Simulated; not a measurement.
**TlWCl6: properties of a relaxed candidate**

Aim: for this structure of TlWCl6, see whether it has a gap, which orbitals make up the states near it and how charge is shared, tighten the relaxation and compute its phonons.

Program: an electronic-structure code. Level of theory: DFT PBE, scalar-relativistic, plane waves, PAW. These are calculated values, not measurements.

### 1 The structure to begin with

Symmetry: P-1, No. 2, triclinic system. The conventional cell has a = 6.826 Å, b = 6.826 Å, c = 7.414 Å, α = 62.78°, β = 62.62°, γ = 60.21°. Tl (site symmetry -1) has 6 Cl at 3.30 Å as nearest neighbours. W (site symmetry -1) is surrounded by 6 Cl at 2.34 Å. Around Cl (site symmetry 1) lie 1 W at 2.34 Å and 1 Tl at 3.30 Å.

Cell or atoms stand a little off a more symmetric structure (R-3 at a tolerance of 0.3 Å), so results at this geometry aren't those of that ideal crystal.

As a file:

```
Tl W Cl
1.0
     6.82582    0.02831    0.02520
     3.36649    5.93753   -0.00148
     3.35986    2.01653    6.29417
Tl W Cl
1 1 6
Cartesian
  0.0000 0.0000 0.0000
  6.7761 3.9912 3.1589
  5.5290 5.4544 4.5004
  8.0232 2.5279 1.8175
  8.6586 4.3406 4.5112
  4.8936 3.6417 1.8067
  6.1307 2.1871 4.5099
  7.4215 5.7953 1.8080
```

It is the end of an earlier relaxation with the same method, from a generated guess; it is a trial structure. At a tolerance of 0.05 Å it has space group R-3 (No. 148); it has 31.77 Å³/atom, an uncorrected energy of -0.96 eV/atom over the elements.

### 2 Electronic structure at the relaxed geometry

input.yaml

```yaml
crystal:
  lattice:
    - [6.8258190438, 0.02830839, 0.0251969826]
    - [3.3664881708, 5.9375269379, -0.0014792251]
    - [3.3598643401, 2.0165341923, 6.2941722538]
  atoms:
    - { symbol: Tl, position: [0.0, 0.0, 0.0] }
    - { symbol: W, position: [0.5, 0.5, 0.5], spin: 0.63 }
    - { symbol: Cl, position: [0.1251668389, 0.6753209176, 0.7146672211] }
    - { symbol: Cl, position: [0.8748331611, 0.3246790824, 0.2853327789] }
    - { symbol: Cl, position: [0.6776487206, 0.4852816753, 0.714131141] }
    - { symbol: Cl, position: [0.3223512794, 0.5147183247, 0.285868859] }
    - { symbol: Cl, position: [0.4855771689, 0.1233386604, 0.7146041149] }
    - { symbol: Cl, position: [0.5144228311, 0.8766613396, 0.2853958851] }
basis:
  ecutwfc: 420
kpoints:
  mp_grid: { grid: [8, 8, 6] }
  band_path:
    path:
      - [[0.0, 0.0, 0.0], [0.0, 0.0, 0.5]]
      - [[0.5, 0.0, 0.0], [0.0, 0.0, 0.0], [0.0, 0.5, 0.0]]
      - [[0.5, 0.5, 0.5], [0.0, 0.0, 0.0], [0.5, 0.5, 0.0]]
      - [[0.0, 0.5, 0.5], [0.0, 0.0, 0.0], [0.5, 0.0, 0.5]]
    npoints: 14
hamiltonian:
  xc: pbe
scf:
  occupations: { method: gaussian, width: 0.1 }
  n_extra_bands: 20
output:
  forces: true
  stress: true
  eigenvalues: true
  populations: true
  dos: { projected: true, de: 0.02, nscf_kmesh: { grid: [10, 10, 8] } }
  bader: true
magnetization:
  spin_polarized: true
checkpoint:
  read: start.run
  write: ck
  compress: false
  write_wavefunctions: false
  write_every: 100000
```

Launch:

```sh
dft run input.yaml --threads 4 --pin off --max-ram 8192MiB --backend cpu --events-out ev --progress --plain --runs-dir out
```

Standard output:

```text
Warning: RAYON_NUM_THREADS=4 ignored (pool sized by the plan → 4); use --threads N
scf.n_extra_bands = 20 over 35 filled bands (N_el = 69.0): the run solves 55 bands
Engine: dft, x86_64-unknown-linux-gnu
Pseudopotentials: kind: paw
Pseudopotential: Tl, paw, valence charge 13, recommended cutoff 420 eV (normal), Tl.paw
Pseudopotential: W, paw, valence charge 14, recommended cutoff 420 eV (normal), W.paw
Pseudopotential: Cl, paw, valence charge 7, recommended cutoff 420 eV (normal), Cl.paw
Functional definition: PBE
  parameter kappa = 0.804
  parameter beta = 0.06672455060314922
  exchange = pbe_x(kappa = kappa, mu = beta*pi^2/3)
  correlation = pbe_c(beta = beta)
Crystal: 8 atoms, lattice volume = 254.182 Å³
Basis set: ecut = 420 eV, 5011 PW (Γ), exchange–correlation on 96×96×100 points (8 copies of the dense FFT grid, shifted against one another)
Bands: 55, of which v1, the nominal top of the filled ones, is band 35 counted from 1 (34 counted from 0)
Symmetry: 2 space group operations
Space group: P-1 (ITA 2), of the structure as read, at distance tolerance 6.3e-5 Å
Magnetic group: BNS 2.4 (UNI 4), of the structure as read, at distance tolerance 6.3e-5 Å
k-points: 196 of 384
Non-local potential: Tl, projectors of the file, l = 0: 2, l = 1: 2, l = 2: 2, l = 3: 1
Non-local potential: W, projectors of the file, l = 0: 3, l = 1: 2, l = 2: 2, l = 3: 1
Non-local potential: Cl, projectors of the file, l = 0: 2, l = 1: 2, l = 2: 2
PAW form: soft (Blöchl's): semilocal exchange-correlation on the pseudo side does not see the compensation charge
PAW one-centre angular grid: Tl, 590 points (default); XC on 64 Gauss nodes
PAW one-centre angular grid: W, 590 points (default); XC on 64 Gauss nodes
PAW one-centre angular grid: Cl, 110 points (default); XC on 64 Gauss nodes
Initial density: read from a saved state, or passed on in memory by an earlier SCF of this step, an earlier step, the calling program or the single point that the run made first
Stability of the state it starts from, as read at its close in the collinear treatment: not read negative (Ritz values of 1 − χ₀K, real part plus size of imaginary part, from 0.68 to 1.1, by its mixing steps under the symmetry group of the SCF that read it); its run was given moments
Starting moments: Σ|m| = 0.63 μB on 1 of 8 sites; this step starts from the density that it was given
Initial wavefunctions: pseudopotential atomic-orbital guess
Functional: x = pbe(κ = 0.804, μ = 0.2195149727645171), c = pbe(β = 0.06672455060314922)
iter 1 solved again at ethr=4.72e-7 eV; its pass at ethr=3.10e-3 eV (dr2=3.26e-4 eV) is discarded
SCF iter   1: F=—  HF=-28313.303108 eV  |F-HF|=—  |Δ(HF+E_count)|=         —  Δρ=1.07e-6 (↑1.07e-6 ↓8.17e-7)  dr2=9.94e-9  dr2_m=4.49e-11  M=1.000 μB ∫|m|=1.119 μB  β_m=0.30  ethr=4.72e-7  ⟨swp⟩=4.8  Hψ=155328  notcnv=0  defer=7
eigensolver tolerance schedule: the retry pair's looser diagonalisation over-reported the residual by 32750.91 of it (diagonalisation noise at an unbounded share of the residual, at the tolerance the schedule requests for it); recorded, not acted on — ethr = c·dr2/N_el stays at c = 1.0e-1
preconditioner: auto → none  [metal: Δε(μ)=0.001 eV  Ē_g=13.297 eV  σ=0.100 eV  W_gap=0.00  n_scr=52 (ndim 8)  ℏωp=18.2 eV  f_vac=0.150  D(μ)=7.94/eV (n_scr^D=58)]
SCF iter   2: F=—  HF=-28313.302974 eV  |F-HF|=—  |Δ(HF+E_count)|=   1.34e-4  Δρ=7.09e-7 (↑7.09e-7 ↓6.81e-7)  dr2=1.59e-8  dr2_m=3.24e-12  M=1.000 μB ∫|m|=1.119 μB  β_m=0.30  ethr=1.44e-11  ⟨swp⟩=11.5  Hψ=104606  notcnv=0
SCF iter   3: F=-28313.302974 eV  HF=-28313.302974 eV  |F-HF|=9.53e-10  |Δ(HF+E_count)|=   2.47e-9  Δρ=3.32e-7 (↑3.32e-7 ↓2.79e-7)  dr2=1.21e-9  dr2_m=3.18e-12  M=1.000 μB ∫|m|=1.119 μB  ethr=1.44e-11  ⟨swp⟩=2.0  Hψ=47512  notcnv=0
SCF 1 converged in 3 iterations: F = -28313.302974 eV  dr2 = 1.21e-9
NSCF: frozen V_eff on 102 k-points
NSCF: frozen V_eff on 404 k-points
SCF converged after 3 iterations
Magnetization: 1.0000 μB (35.0000 up, 34.0000 down)
Absolute magnetization: 1.1166 μB (∫|ρ↑−ρ↓|, with the PAW one-centre terms)
Spin contamination: 0.0099 ħ² per cell (⟨S²⟩ above its minimum at these occupations)
Per-site moments (μB) at R_I (Å): [(0.008925345931666865, 1.3601274202233247), (0.5760932398630956, 0.9669204653664214), (0.009084085136350522, 0.9670259086438804), (0.009084085136350546, 0.9670259086438806), (0.008925981624053426, 0.9669204653664214), (0.008925981624053423, 0.9669204653664217), (0.009140310150314123, 0.9670800582445473), (0.009140310150314124, 0.9670800582445476)]
Free energy (F): -28313.302974 eV
Harris-Foulkes:  -28313.302974 eV  (|F-HF|=9.53e-10)
Internal energy: -28313.263298 eV  (E = F + TS)
E sigma→0 (E₀):  -28313.283136 eV
Entropy (-TS):   -0.039676 eV (-4.959 meV/atom)
Fermi energy:    3.204164 eV
--- Per-component energies (eV) ---
  E_band       = -605.918414
  E_kinetic    = 1739.505496
  E_local      = -5024.451528  (includes V_loc(G=0)·N_el)
  E_nonlocal   = 488.566318
  E_hartree    = 1835.031808
  E_xc         = -1135.684379
  E_vxc        = -1105.944270  (∫ρ·V_xc dr)
  E_paw        = -22678.780572  (= ΣΔE_a)
  E_vpaw       = -373.657496  (= ΣTr[D̂ρ^β])
  E_aug_tail   = 0.000510  (compensation charges beyond the density's cutoff)
  E_ewald      = -3537.450951
  E_smearing   = -0.039676  (= −TS)
  E_closure    = -0.000000  (closes the sum)
  Σ components = -28313.302974   (vs F -28313.302974, Δ=0.00e0)
--- Forces (eV/Å), atoms counted from 1 ---
  atom   1  Tl     0.00000000     0.00000000     0.00000000
  atom   2  W      0.00000000     0.00000000     0.00000000
  atom   3  Cl     0.00092170    -0.00059960     0.00099184
  atom   4  Cl    -0.00092170     0.00059960    -0.00099184
  atom   5  Cl    -0.00127583     0.00141599    -0.00025392
  atom   6  Cl     0.00127583    -0.00141599     0.00025392
  atom   7  Cl    -0.00214345     0.00205083    -0.00094443
  atom   8  Cl     0.00214345    -0.00205083     0.00094443
  max |Σ_I F_I| component: 0.00e0 eV/Å
--- Stress (GPa, compression-positive) ---
       -0.002022       0.007572      -0.000952
        0.007572      -0.007520       0.002820
       -0.000952       0.002820      -0.004883
  P = ⅓ Tr σ = -0.0048 GPa (-0.048 kbar)
--- Band table (eV; the first three rows and the last of 392) ---
  k-point 0 ↑: bands = ["-72.8695", "-37.1228", "-37.0759", "-37.0750", "-12.7250", "-12.0222", "-12.0219", "-11.8796", "-11.8297", "-11.8280", "-7.7781", "-7.7774", "-7.7706", "-7.7704", "-7.7700", "-3.1882", "-2.1661", "-2.1640", "-1.7969", "-1.6511", "-1.6481", "-1.3558", "-1.1294", "-1.1228", "-1.0680", "0.0821", "0.4669", "0.4737", "0.8043", "0.8136", "0.8421", "0.9715", "0.9751", "1.3066", "3.1250", "3.2314", "3.2353", "6.4960", "6.5781", "6.5833", "6.9298", "6.9391", "8.5184", "10.1619", "10.5048", "10.9360", "11.2540", "11.2785", "11.8439", "11.8484", "12.0873", "12.3945", "12.6869", "12.7115", "13.3466"]
  k-point 1 ↑: bands = ["-72.8695", "-37.1228", "-37.0759", "-37.0750", "-12.7108", "-12.0141", "-12.0139", "-11.8994", "-11.8384", "-11.8368", "-7.7776", "-7.7769", "-7.7705", "-7.7702", "-7.7698", "-3.1066", "-2.1760", "-2.1758", "-1.8496", "-1.6591", "-1.6576", "-1.4656", "-1.0770", "-1.0725", "-0.9899", "0.2147", "0.3921", "0.3970", "0.6513", "0.8006", "0.8090", "1.0355", "1.0370", "1.3261", "3.1709", "3.1979", "3.2011", "6.3644", "6.3706", "6.4329", "7.2308", "7.2394", "8.8322", "9.7049", "10.7715", "11.0770", "11.0916", "11.2629", "11.4502", "11.8417", "11.8505", "12.5726", "12.8655", "12.8851", "13.3837"]
  k-point 2 ↑: bands = ["-72.8695", "-37.1228", "-37.0759", "-37.0750", "-12.6801", "-11.9953", "-11.9946", "-11.9410", "-11.8589", "-11.8573", "-7.7766", "-7.7758", "-7.7701", "-7.7697", "-7.7693", "-2.8980", "-2.2081", "-2.2047", "-2.0484", "-1.6324", "-1.6312", "-1.5503", "-1.0278", "-1.0248", "-0.8951", "0.3180", "0.3208", "0.3459", "0.5217", "0.8052", "0.8124", "1.0876", "1.0898", "1.2255", "3.1332", "3.1353", "3.2524", "6.1679", "6.1778", "6.3707", "7.6158", "7.6285", "9.3004", "9.6298", "10.4544", "10.7759", "10.7783", "10.9673", "11.9070", "11.9166", "11.9239", "12.3372", "12.8999", "12.9194", "13.2773"]
  k-point 195 ↓: bands = ["-72.4887", "-36.6667", "-36.5368", "-36.5347", "-12.6110", "-12.0134", "-11.9895", "-11.9340", "-11.8499", "-11.8361", "-7.7725", "-7.7715", "-7.7673", "-7.7669", "-7.7651", "-2.6161", "-2.3619", "-2.1781", "-2.1057", "-1.5912", "-1.3584", "-1.2554", "-1.0467", "-0.7901", "-0.5040", "0.1772", "0.3682", "0.4810", "0.6390", "0.8280", "0.8596", "0.9130", "1.0440", "1.0676", "3.5588", "3.7253", "3.9463", "5.8706", "6.3830", "6.9135", "7.3287", "7.7900", "9.8470", "10.3120", "10.6040", "10.7993", "10.8296", "11.1249", "11.6332", "11.6855", "12.0333", "12.4701", "12.5307", "12.7273", "13.0329"]
--- Löwdin populations: 8 sites ---
  site symbol       q [e]    m [muB]
     0     Tl     12.5908     0.0386
     1      W     12.8315     0.8468
     2     Cl      7.2196     0.0148
     3     Cl      7.2196     0.0148
     4     Cl      7.2189     0.0146
     5     Cl      7.2189     0.0146
     6     Cl      7.2195     0.0149
     7     Cl      7.2195     0.0149
  spilling = 0.003796 (of n_electrons = 69.000000)
--- Bader charges: 8 sites ---
  site symbol  charge [e]  shift [e]    m [muB]
     0     Tl      0.8062     0.0000     0.0220
     1      W      2.1868     0.0038     0.7799
     2     Cl     -0.4991     0.0006     0.0331
     3     Cl     -0.4991     0.0006     0.0331
     4     Cl     -0.4985     0.0006     0.0328
     5     Cl     -0.4985     0.0006     0.0328
     6     Cl     -0.4990     0.0006     0.0332
     7     Cl     -0.4990     0.0006     0.0332
  estimated error of the sums over rays = 8.3e-4 e
```

It took 2.1 min on 4 threads of Intel Xeon 6975P-C (Granite Rapids), shared host; peak memory 4.4 GiB.

start.run is the saved state of the run that this one goes on from.

Site by site:

```csv
atom,moment in the atom's sphere (μB),Löwdin electrons,Bader charge (e),Bader volume (Å³)
Tl1,0.01,12.59,+0.81,35.8
W2,0.58,12.83,+2.19,12.3
Cl3,0.01,7.22,-0.50,33.0
Cl4,0.01,7.22,-0.50,33.0
Cl5,0.01,7.22,-0.50,32.9
Cl6,0.01,7.22,-0.50,32.9
Cl7,0.01,7.22,-0.50,33.0
Cl8,0.01,7.22,-0.50,33.0
```

The Löwdin counts miss 0.26 of the 69 electrons, which the atomic orbitals do not span, so they are no charges.

From bands.tsv, the levels nearest the Fermi level at the path's corners, in eV from the Fermi level:

| point | band 33 dn | band 34 up | band 34 dn | band 35 up | band 36 up | band 37 up | band 35 dn | band 36 dn |
| --- | --- | --- | --- | --- | --- | --- | --- | --- |
| Γ | -2.20 | -1.90 | -1.87 | -0.08 | 0.03 | 0.03 | 0.40 | 0.65 |
| X | -2.09 | -2.11 | -2.09 | -0.10 | -0.10 | 0.08 | 0.50 | 0.50 |
| Y | -2.16 | -2.15 | -2.14 | -0.23 | -0.01 | 0.20 | 0.35 | 0.52 |
| Γ | -2.20 | -1.90 | -1.87 | -0.08 | 0.03 | 0.03 | 0.40 | 0.65 |
| Z | -2.15 | -2.16 | -2.14 | -0.24 | -0.01 | 0.20 | 0.35 | 0.52 |
| R | -2.16 | -2.16 | -2.14 | -0.24 | -0.01 | 0.20 | 0.35 | 0.52 |
| Γ | -2.20 | -1.90 | -1.87 | -0.08 | 0.03 | 0.03 | 0.40 | 0.65 |
| T | -2.09 | -2.01 | -1.98 | 0.02 | 0.20 | 0.32 | 0.56 | 0.78 |
| U | -2.09 | -2.01 | -1.98 | 0.02 | 0.20 | 0.32 | 0.56 | 0.78 |
| Γ | -2.20 | -1.90 | -1.87 | -0.08 | 0.03 | 0.03 | 0.40 | 0.65 |
| V | -2.10 | -2.01 | -1.98 | 0.02 | 0.20 | 0.32 | 0.57 | 0.78 |

States per cell in windows of 1 eV, from dos.tsv and pdos.tsv (zero at the Fermi level):

```
from  to  total  Tl 6p  W 5d  Cl 3p
  -6  -5   6.39   0.08  1.24   3.85
  -5  -4  10.66   0.11  1.82   8.19
  -4  -3   3.37   0.07  0.07   2.92
  -3  -2  15.27   0.17  0.07  14.72
  -2  -1   1.18   0.00  0.01   1.05
  -1   0   1.04   0.04  0.65   0.32
   0   1   4.96   0.13  3.19   1.51
   1   2   0.00   0.00  0.00   0.00
   2   3   1.49   0.53  0.49   0.29
   3   4   6.23   3.34  1.18   1.10
   4   5   2.29   1.10  0.46   0.55
   5   6   0.13   0.00  0.00   0.01
```

A further 31 or so states lie below the table's range.

[end of part 1 of 4]
